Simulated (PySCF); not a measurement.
# C₂H₇AlAsN: core binding energies at several levels of theory, part 3 of 4

PySCF 2.14.0. Atoms count from 0. Earlier steps stand in the parts before.

### Step 8. Core holes by ΔSCF: SCAN, X2C

The job: settings as JSON, then the geometry in Å.

```
{"job": {"kind": "xps", "basis": "pcX-1"}, "charge": 0, "multiplicity": 1}
C     -2.479029    -1.067483     0.976296
C     -1.411839    -0.306070     0.369629
N     -0.546250     0.292495    -0.098652
Al     1.124645     1.236090    -0.755675
As     2.724040    -0.086815     0.591965
H     -3.219167    -0.386307     1.419978
H     -2.969433    -1.693751     0.217474
H     -2.063595    -1.712745     1.764272
H      1.004961     0.971177    -2.327781
H      0.852180     2.707608    -0.188247
H      3.830148     0.943437     0.380447
H      3.193104    -0.925645    -0.593894
```

With the program's defaults for keys left out, this is: delta-SCF UKS SCAN, pcX-1 on the ionised atom, pcseg-1 elsewhere, spin-free X2C.

The log of the run:

```text
ground state, core basis on atom 0 (C), 132 functions
  cycle   1  E = -2633.30885743  |g| = 4.16e-01
  cycle   2  E = -2633.15518885  |g| = 9.28e-01
  cycle   3  E = -2633.35186482  |g| = 1.99e-01
  cycle   4  E = -2633.36135362  |g| = 4.57e-02
  cycle   5  E = -2633.36192263  |g| = 9.10e-03
  cycle   6  E = -2633.36195926  |g| = 2.39e-03
  cycle   7  E = -2633.36195896  |g| = 9.55e-04
  cycle   8  E = -2633.36195808  |g| = 2.02e-04
  E(ground) = -2633.29931077 Eh
hole in C 1s of atom 0
  cycle   1  E = -2622.02167724  |g| = 1.50e+00
  cycle   2  E = -2606.50657246  |g| = 4.15e+00
  cycle   3  E = -2622.16760738  |g| = 7.79e-01
  cycle   4  E = -2622.13201062  |g| = 9.69e-01
  cycle   5  E = -2621.90322136  |g| = 7.52e-01
  cycle   6  E = -2622.56079654  |g| = 1.28e-01
  cycle   7  E = -2622.57171359  |g| = 4.64e-02
  cycle   8  E = -2622.57330941  |g| = 1.68e-02
  cycle   9  E = -2622.57346937  |g| = 6.69e-03
  cycle  10  E = -2622.57351809  |g| = 2.80e-03
  cycle  11  E = -2622.57353469  |g| = 1.59e-03
  cycle  12  E = -2622.57354262  |g| = 1.09e-03
  cycle  13  E = -2622.57354606  |g| = 5.20e-04
  cycle  14  E = -2622.57354852  |g| = 2.39e-04
  E(ion) = -2622.51024886 Eh   <S^2> = 0.7736   hole on atom = 1.000   binding energy = 293.585 eV
ground state, core basis on atom 1 (C), 132 functions
  cycle   1  E = -2633.36101077  |g| = 5.07e-02
  cycle   2  E = -2633.35982757  |g| = 8.86e-02
  cycle   3  E = -2633.36134309  |g| = 3.12e-02
  cycle   4  E = -2633.36156860  |g| = 4.40e-03
  cycle   5  E = -2633.36157462  |g| = 6.70e-04
  cycle   6  E = -2633.36157212  |g| = 2.26e-04
  E(ground) = -2633.30039503 Eh
hole in C 1s of atom 1
  cycle   1  E = -2622.00000077  |g| = 1.50e+00
  cycle   2  E = -2613.84623600  |g| = 3.17e+00
  cycle   3  E = -2622.06785967  |g| = 8.55e-01
  cycle   4  E = -2622.25574912  |g| = 7.99e-01
  cycle   5  E = -2622.50933495  |g| = 3.64e-01
  cycle   6  E = -2622.55059438  |g| = 2.21e-01
  cycle   7  E = -2622.57972261  |g| = 9.85e-02
  cycle   8  E = -2622.58120893  |g| = 9.24e-02
  cycle   9  E = -2622.58761456  |g| = 4.04e-02
  cycle  10  E = -2622.58872828  |g| = 1.93e-02
  cycle  11  E = -2622.58904143  |g| = 5.77e-03
  cycle  12  E = -2622.58907636  |g| = 1.88e-03
  cycle  13  E = -2622.58907548  |g| = 2.10e-03
  cycle  14  E = -2622.58908181  |g| = 5.49e-04
  cycle  15  E = -2622.58908254  |g| = 4.64e-04
  E(ion) = -2622.52703954 Eh   <S^2> = 1.1439   hole on atom = 1.000   binding energy = 293.158 eV
ground state, core basis on atom 2 (N), 132 functions
  cycle   1  E = -2633.36523386  |g| = 7.73e-02
  cycle   2  E = -2633.35658923  |g| = 2.12e-01
  cycle   3  E = -2633.36636184  |g| = 1.10e-02
  cycle   4  E = -2633.36638976  |g| = 4.68e-03
  cycle   5  E = -2633.36640007  |g| = 5.37e-04
  cycle   6  E = -2633.36639764  |g| = 1.28e-04
  E(ground) = -2633.30200802 Eh
hole in N 1s of atom 2
  cycle   1  E = -2617.70640308  |g| = 1.85e+00
  cycle   2  E = -2613.38866895  |g| = 2.67e+00
  cycle   3  E = -2617.69854435  |g| = 9.99e-01
  cycle   4  E = -2618.27400122  |g| = 5.97e-01
  cycle   5  E = -2617.82016649  |g| = 7.40e-01
  cycle   6  E = -2618.36738209  |g| = 2.39e-01
  cycle   7  E = -2617.82606273  |g| = 7.46e-01
  cycle   8  E = -2617.84475268  |g| = 7.21e-01
  cycle   9  E = -2617.90749333  |g| = 6.94e-01
  cycle  10  E = -2617.85959840  |g| = 7.15e-01
  cycle  11  E = -2617.84050718  |g| = 7.26e-01
  cycle  12  E = -2617.87114962  |g| = 7.12e-01
  cycle  13  E = -2618.06783777  |g| = 5.93e-01
  cycle  14  E = -2618.42442957  |g| = 3.74e-02
  cycle  15  E = -2618.42592182  |g| = 2.45e-02
  cycle  16  E = -2618.42551745  |g| = 4.75e-02
  cycle  17  E = -2618.42308476  |g| = 7.08e-02
  cycle  18  E = -2618.42584002  |g| = 4.64e-02
  cycle  19  E = -2618.42778374  |g| = 1.40e-02
  cycle  20  E = -2618.42773175  |g| = 1.91e-02
  cycle  21  E = -2618.42805805  |g| = 3.96e-03
  cycle  22  E = -2618.42807633  |g| = 1.21e-03
  cycle  23  E = -2618.42807734  |g| = 1.28e-03
  cycle  24  E = -2618.42807928  |g| = 4.65e-04
  E(ion) = -2618.36404609 Eh   <S^2> = 1.1188   hole on atom = 1.000   binding energy = 406.483 eV
ground state, core basis on atom 3 (Al), 144 functions
  cycle   1  E = -2633.43773879  |g| = 1.59e-01
  cycle   2  E = -2633.43493993  |g| = 1.25e-01
  cycle   3  E = -2633.43248330  |g| = 1.59e-01
  cycle   4  E = -2633.43828012  |g| = 1.18e-02
  cycle   5  E = -2633.43829740  |g| = 2.13e-03
  cycle   6  E = -2633.43830073  |g| = 2.76e-04
  E(ground) = -2633.33921094 Eh
hole in Al 1s of atom 3
  cycle   1  E = -2574.88435434  |g| = 3.97e+00
  cycle   2  E = -2574.84294638  |g| = 2.06e+00
  cycle   3  E = -2575.13306523  |g| = 1.09e+00
  cycle   4  E = -2575.68641923  |g| = 6.75e-01
  cycle   5  E = -2575.85972876  |g| = 2.45e-01
  cycle   6  E = -2575.90016817  |g| = 4.10e-02
  cycle   7  E = -2575.90126670  |g| = 1.56e-02
  cycle   8  E = -2575.90143928  |g| = 4.07e-03
  cycle   9  E = -2575.90145177  |g| = 8.04e-04
  cycle  10  E = -2575.90145041  |g| = 1.70e-04
  E(ion) = -2575.80703618 Eh   <S^2> = 0.7523   hole on atom = 1.000   binding energy = 1565.530 eV
hole in Al 2p of atom 3
  cycle   1  E = -2630.22166020  |g| = 1.07e+00
  cycle   2  E = -2630.00727098  |g| = 1.03e+00
  cycle   3  E = -2630.34258088  |g| = 5.45e-01
  cycle   4  E = -2630.49026760  |g| = 2.13e-01
  cycle   5  E = -2630.50612266  |g| = 9.10e-02
  cycle   6  E = -2630.51206806  |g| = 1.45e-02
  cycle   7  E = -2630.51220244  |g| = 5.97e-03
  cycle   8  E = -2630.51222931  |g| = 1.25e-03
  cycle   9  E = -2630.51223134  |g| = 3.23e-04
  E(ion) = -2630.42072851 Eh   <S^2> = 0.7511   hole on atom = 1.003   binding energy = 79.416 eV
  2p3/2 = 79.048 eV   2p1/2 = 79.549 eV
```

Run time: 30 s. Hardware: 1 thread of Arm Neoverse V1, shared host; peak memory 0.52 GiB.

The holes in one table. −ε is the ground-state orbital energy:

| hole | stands for | environment | ΔSCF (eV; 2p as the shell's mean) | −ε (eV) | ⟨S²⟩ |
| --- | --- | --- | --- | --- | --- |
| C1s on C0 | C0 | methyl carbon α to a nitrile | 293.59 | 276.2 | 0.774 |
| C1s on C1 | C1 | nitrilium-type carbon | 293.16 (doubtful) | 276.8 | 1.144 |
| N1s on N2 | N2 | donor nitrogen of a Lewis adduct | 406.48 (doubtful) | 387.9 | 1.119 |
| Al1s on Al3 | Al3 | aluminium bonded to As, N, 2 H | 1565.53 | 1517.3 | 0.752 |
| Al2p on Al3 | Al3 | aluminium bonded to As, N, 2 H | 79.21 | 69.8 | 0.751 |

Doubtful: the ion did not converge, its hole moved, or its ⟨S²⟩ is well above 0.75.

With the spin-orbit splitting: Al3 2p3/2 79.05, 2p1/2 79.55 eV. The table gives each 2p level as the mean over the whole 2p shell (two parts 2p3/2, one part 2p1/2), which differs a little from the single hole in the log.

### Step 9. Core holes by ΔSCF: SCAN, X2C

Same as in step 8 but for these lines:

```diff
@@ -1,2 +1,2 @@
-{"job": {"kind": "xps", "basis": "pcX-1"}, "charge": 0, "multiplicity": 1}
+{"job": {"kind": "xps", "basis": "def2-TZVP"}, "charge": 0, "multiplicity": 1}
 C     -2.479029    -1.067483     0.976296
```

Method: delta-SCF UKS SCAN, def2-TZVP on the ionised atom, pcseg-1 elsewhere, spin-free X2C.

The log of the run:

```text
ground state, core basis on atom 0 (C), 139 functions
  cycle   1  E = -2633.32753301  |g| = 4.16e-01
  cycle   2  E = -2633.18005599  |g| = 9.13e-01
  cycle   3  E = -2633.36981217  |g| = 2.08e-01
  cycle   4  E = -2633.38017596  |g| = 4.52e-02
  cycle   5  E = -2633.38073095  |g| = 9.15e-03
  cycle   6  E = -2633.38076116  |g| = 2.56e-03
  cycle   7  E = -2633.38076418  |g| = 1.01e-03
  cycle   8  E = -2633.38076511  |g| = 2.03e-04
  E(ground) = -2633.31862359 Eh
hole in C 1s of atom 0
  cycle   1  E = -2622.04018517  |g| = 1.46e+00
  cycle   2  E = -2606.44333982  |g| = 3.96e+00
  cycle   3  E = -2622.14951667  |g| = 7.83e-01
  cycle   4  E = -2622.15833633  |g| = 9.57e-01
  cycle   5  E = -2621.44858898  |g| = 9.96e-01
  cycle   6  E = -2622.57339801  |g| = 9.74e-02
  cycle   7  E = -2622.57848001  |g| = 4.04e-02
  cycle   8  E = -2622.57943262  |g| = 1.42e-02
  cycle   9  E = -2622.57959047  |g| = 5.77e-03
  cycle  10  E = -2622.57961892  |g| = 2.98e-03
  cycle  11  E = -2622.57963751  |g| = 1.68e-03
  cycle  12  E = -2622.57964675  |g| = 1.30e-03
  cycle  13  E = -2622.57965256  |g| = 5.56e-04
  cycle  14  E = -2622.57965426  |g| = 3.49e-04
  E(ion) = -2622.51640109 Eh   <S^2> = 0.7737   hole on atom = 1.000   binding energy = 293.943 eV
ground state, core basis on atom 1 (C), 139 functions
  cycle   1  E = -2633.38458393  |g| = 2.30e-02
  cycle   2  E = -2633.38431738  |g| = 4.19e-02
  cycle   3  E = -2633.38466497  |g| = 1.38e-02
  cycle   4  E = -2633.38470978  |g| = 2.92e-03
  cycle   5  E = -2633.38470879  |g| = 3.21e-04
  E(ground) = -2633.32427975 Eh
hole in C 1s of atom 1
  cycle   1  E = -2622.02460885  |g| = 1.46e+00
  cycle   2  E = -2613.89597359  |g| = 3.02e+00
  cycle   3  E = -2622.05885627  |g| = 8.60e-01
  cycle   4  E = -2622.32879993  |g| = 7.66e-01
  cycle   5  E = -2622.46944417  |g| = 4.42e-01
  cycle   6  E = -2622.58390364  |g| = 1.13e-01
  cycle   7  E = -2622.54410784  |g| = 2.44e-01
  cycle   8  E = -2622.58744992  |g| = 1.06e-01
  cycle   9  E = -2622.59642779  |g| = 4.12e-02
  cycle  10  E = -2622.59773374  |g| = 1.69e-02
  cycle  11  E = -2622.59801112  |g| = 4.42e-03
  cycle  12  E = -2622.59803576  |g| = 2.33e-03
  cycle  13  E = -2622.59803652  |g| = 2.39e-03
  cycle  14  E = -2622.59804123  |g| = 4.81e-04
  E(ion) = -2622.53607887 Eh   <S^2> = 1.1232   hole on atom = 1.000   binding energy = 293.562 eV
ground state, core basis on atom 2 (N), 139 functions
  cycle   1  E = -2633.39529707  |g| = 2.77e-02
  cycle   2  E = -2633.39458017  |g| = 6.38e-02
  cycle   3  E = -2633.39542313  |g| = 1.15e-02
  cycle   4  E = -2633.39545836  |g| = 2.62e-03
  cycle   5  E = -2633.39545859  |g| = 4.02e-04
  E(ground) = -2633.33148924 Eh
hole in N 1s of atom 2
  cycle   1  E = -2617.73518545  |g| = 1.80e+00
  cycle   2  E = -2613.43562313  |g| = 2.50e+00
  cycle   3  E = -2617.64463614  |g| = 1.04e+00
  cycle   4  E = -2618.27820117  |g| = 5.75e-01
  cycle   5  E = -2617.99851529  |g| = 6.57e-01
  cycle   6  E = -2618.37955194  |g| = 2.41e-01
  cycle   7  E = -2617.77720238  |g| = 7.69e-01
  cycle   8  E = -2617.84105883  |g| = 7.26e-01
  cycle   9  E = -2617.88420870  |g| = 7.06e-01
  cycle  10  E = -2617.87446382  |g| = 7.10e-01
  cycle  11  E = -2617.85391220  |g| = 7.17e-01
  cycle  12  E = -2617.85439078  |g| = 7.17e-01
  cycle  13  E = -2617.88756743  |g| = 6.98e-01
  cycle  14  E = -2618.40923101  |g| = 1.70e-01
  cycle  15  E = -2618.43205876  |g| = 6.70e-02
  cycle  16  E = -2618.43601105  |g| = 5.50e-02
  cycle  17  E = -2618.43061202  |g| = 9.55e-02
  cycle  18  E = -2618.43012191  |g| = 9.84e-02
  cycle  19  E = -2618.43297499  |g| = 8.19e-02
  cycle  20  E = -2618.43383760  |g| = 7.68e-02
  cycle  21  E = -2618.43509220  |g| = 6.84e-02
  cycle  22  E = -2618.43937155  |g| = 1.89e-02
  cycle  23  E = -2618.43975233  |g| = 7.42e-03
  cycle  24  E = -2618.43977079  |g| = 1.03e-02
  cycle  25  E = -2618.43985988  |g| = 6.50e-03
  cycle  26  E = -2618.43990254  |g| = 2.11e-03
  cycle  27  E = -2618.43991157  |g| = 7.72e-04
  cycle  28  E = -2618.43991139  |g| = 7.65e-04
  cycle  29  E = -2618.43991027  |g| = 2.18e-04
  E(ion) = -2618.37596149 Eh   <S^2> = 1.1212   hole on atom = 1.000   binding energy = 406.961 eV
ground state, core basis on atom 3 (Al), 141 functions
  cycle   1  E = -2633.40159469  |g| = 3.45e-02
  cycle   2  E = -2633.40163456  |g| = 2.44e-02
  cycle   3  E = -2633.40171633  |g| = 6.27e-03
  cycle   4  E = -2633.40172071  |g| = 4.29e-03
  cycle   5  E = -2633.40172801  |g| = 9.15e-04
  cycle   6  E = -2633.40172768  |g| = 1.02e-04
  E(ground) = -2633.30387856 Eh
hole in Al 1s of atom 3
  cycle   1  E = -2574.83442685  |g| = 2.90e+00
  cycle   2  E = -2574.77520310  |g| = 1.77e+00
  cycle   3  E = -2575.15174978  |g| = 9.63e-01
  cycle   4  E = -2575.66175430  |g| = 4.67e-01
  cycle   5  E = -2575.73355209  |g| = 2.11e-01
  cycle   6  E = -2575.76418018  |g| = 2.71e-02
  cycle   7  E = -2575.76462290  |g| = 1.10e-02
  cycle   8  E = -2575.76471298  |g| = 3.00e-03
  cycle   9  E = -2575.76472112  |g| = 5.50e-04
  cycle  10  E = -2575.76472068  |g| = 2.21e-04
  E(ion) = -2575.67116718 Eh   <S^2> = 0.7520   hole on atom = 1.000   binding energy = 1568.266 eV
hole in Al 2p of atom 3
  cycle   1  E = -2630.18437788  |g| = 1.05e+00
  cycle   2  E = -2629.96511330  |g| = 9.83e-01
  cycle   3  E = -2630.28010203  |g| = 5.70e-01
  cycle   4  E = -2630.44751100  |g| = 2.08e-01
  cycle   5  E = -2630.46492962  |g| = 8.10e-02
  cycle   6  E = -2630.46953340  |g| = 1.45e-02
  cycle   7  E = -2630.46967512  |g| = 4.77e-03
  cycle   8  E = -2630.46969060  |g| = 1.23e-03
  cycle   9  E = -2630.46969249  |g| = 3.22e-04
  E(ion) = -2630.37966885 Eh   <S^2> = 0.7511   hole on atom = 1.003   binding energy = 79.572 eV
  2p3/2 = 79.209 eV   2p1/2 = 79.705 eV
```

Wall time 35 s (1 thread of Arm Neoverse V1, shared host); peak memory 0.52 GiB.

The holes in one table. −ε is the ground-state orbital energy:

| hole | stands for | environment | ΔSCF (eV; 2p as the shell's mean) | −ε (eV) | ⟨S²⟩ |
| --- | --- | --- | --- | --- | --- |
| C1s on C0 | C0 | methyl carbon α to a nitrile | 293.94 | 276.2 | 0.774 |
| C1s on C1 | C1 | nitrilium-type carbon | 293.56 (doubtful) | 276.7 | 1.123 |
| N1s on N2 | N2 | donor nitrogen of a Lewis adduct | 406.96 (doubtful) | 387.9 | 1.121 |
| Al1s on Al3 | Al3 | aluminium bonded to As, N, 2 H | 1568.27 | 1517.9 | 0.752 |
| Al2p on Al3 | Al3 | aluminium bonded to As, N, 2 H | 79.37 | 69.8 | 0.751 |

Doubtful: the ion did not converge, its hole moved, or its ⟨S²⟩ is well above 0.75.

With the spin-orbit splitting: Al3 2p3/2 79.21, 2p1/2 79.70 eV. The table gives each 2p level as the mean over the whole 2p shell (two parts 2p3/2, one part 2p1/2), which differs a little from the single hole in the log.

[end of part 3 of 4]
